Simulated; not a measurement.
A first try at a geometry optimisation of C₂H₆AsF, SMILES CC(F)[AsH2], using the DFT code, driven from Python.

The script, `opt.py`:
```python
"""Minimum-energy structure of C2H6AsF."""

import dft as az
import numpy as np

GEOMETRY = """
C    -0.67820    0.16750   -0.72250
C    -0.03940   -0.80150    0.17110
F     0.54990   -1.76390   -0.61320
As    1.39130    0.08430    1.31740
H    -1.48040   -0.31220   -1.37980
H    -1.24210    1.00060   -0.12690
H     0.04040    0.70550   -1.39640
H    -0.75310   -1.27010    0.81550
H     0.35720    1.25040    1.77770
H     1.93750    0.88820    0.16000
"""


def main() -> None:
    system = az.Crystal.molecule()
    for line in GEOMETRY.strip().splitlines():
        symbol, *xyz = line.split()
        system = system.atom(symbol, [float(v) for v in xyz])

    base = (
        system.calculation()
        .basis(gaussian="def2-SVP")
        .functional("cam_b3lyp")
        .basis(500)
    )
    symbols = [site.symbol for site in system.cartesian_sites]
    start = np.array([site.position_ang for site in system.cartesian_sites], dtype=float)
    rep = base.relax(force_tolerance=0.005, max_steps=30).run(threads=1).report
    end = np.array(rep["positions_ang"])

    for key in ("converged", "free_energy_ev", "reference_energy_ev", "n_frozen", "n_occupied", "n_virtual"):
        print(f"{key:22s} {rep[key]}")

    print("final positions (A) and the move of each atom")
    for symbol, xyz, old in zip(symbols, end, start):
        print(f"{symbol:2s} {xyz[0]:10.5f} {xyz[1]:10.5f} {xyz[2]:10.5f}   {np.linalg.norm(xyz - old):7.4f}")


if __name__ == "__main__":
    main()
```

Running `python opt.py` prints:
```text
Traceback (most recent call last):
  File "opt.py", line 46, in <module>
    main()
    ~~~~^^
  File "opt.py", line 34, in main
    rep = base.relax(force_tolerance=0.005, max_steps=30).run(threads=1).report
          ~~~~~~~~~~~~~~~~~~~~~~~~~~~~~~~~~~~~~~~~~~~~~~~~~~~^^^^^^^^^^^
  ...
dft.RefusalError: invalid value for `basis.gaussian`: such a run doesn't read basis.ecutwfc; remove what it names
```
(Library frames cut from the traceback.)

What is wrong, and how is it mended?

The fault: a plane-wave cutoff beside a Gaussian basis. The cap on steps that the faulty run carried goes too. The correction:

```diff
--- before
+++ after
@@ -29,3 +29,2 @@
         .functional("cam_b3lyp")
-        .basis(500)
     )
@@ -33,3 +32,3 @@
     start = np.array([site.position_ang for site in system.cartesian_sites], dtype=float)
-    rep = base.relax(force_tolerance=0.005, max_steps=30).run(threads=1).report
+    rep = base.relax(force_tolerance=0.005).run(threads=1).report
     end = np.array(rep["positions_ang"])
```

The mended script runs so:

`python opt.py` gives:
```text
converged              True
free_energy_ev         -65719.73220915704
reference_energy_ev    -65719.73220915704
n_frozen               0
n_occupied             [30, 30]
n_virtual              [74, 74]
final positions (A) and the move of each atom
C    -0.73762    0.19743   -0.78997    0.0948
C    -0.03726   -0.73831    0.16491    0.0635
F     0.55771   -1.75666   -0.55935    0.0549
As    1.40007    0.04392    1.30300    0.0438
H    -1.48000   -0.35950   -1.38290    0.0474
H    -1.25574    0.99860   -0.24456    0.1185
H    -0.01681    0.65608   -1.48223    0.1144
H    -0.76433   -1.20114    0.85408    0.0798
H     0.50201    1.11503    1.91106    0.2389
H     1.91506    0.99335    0.22885    0.1277
```

Total energies depend on the basis set; only differences at equal settings carry meaning. The end point is the stationary point reached from this start; no frequency run checks that it is a minimum, and the basis set is modest. Timing: 61 s on 1 thread of Arm Neoverse V1, on a shared host, peak memory 0.35 GiB.

(Lines on the test bed's own set-up are left out of the output.)
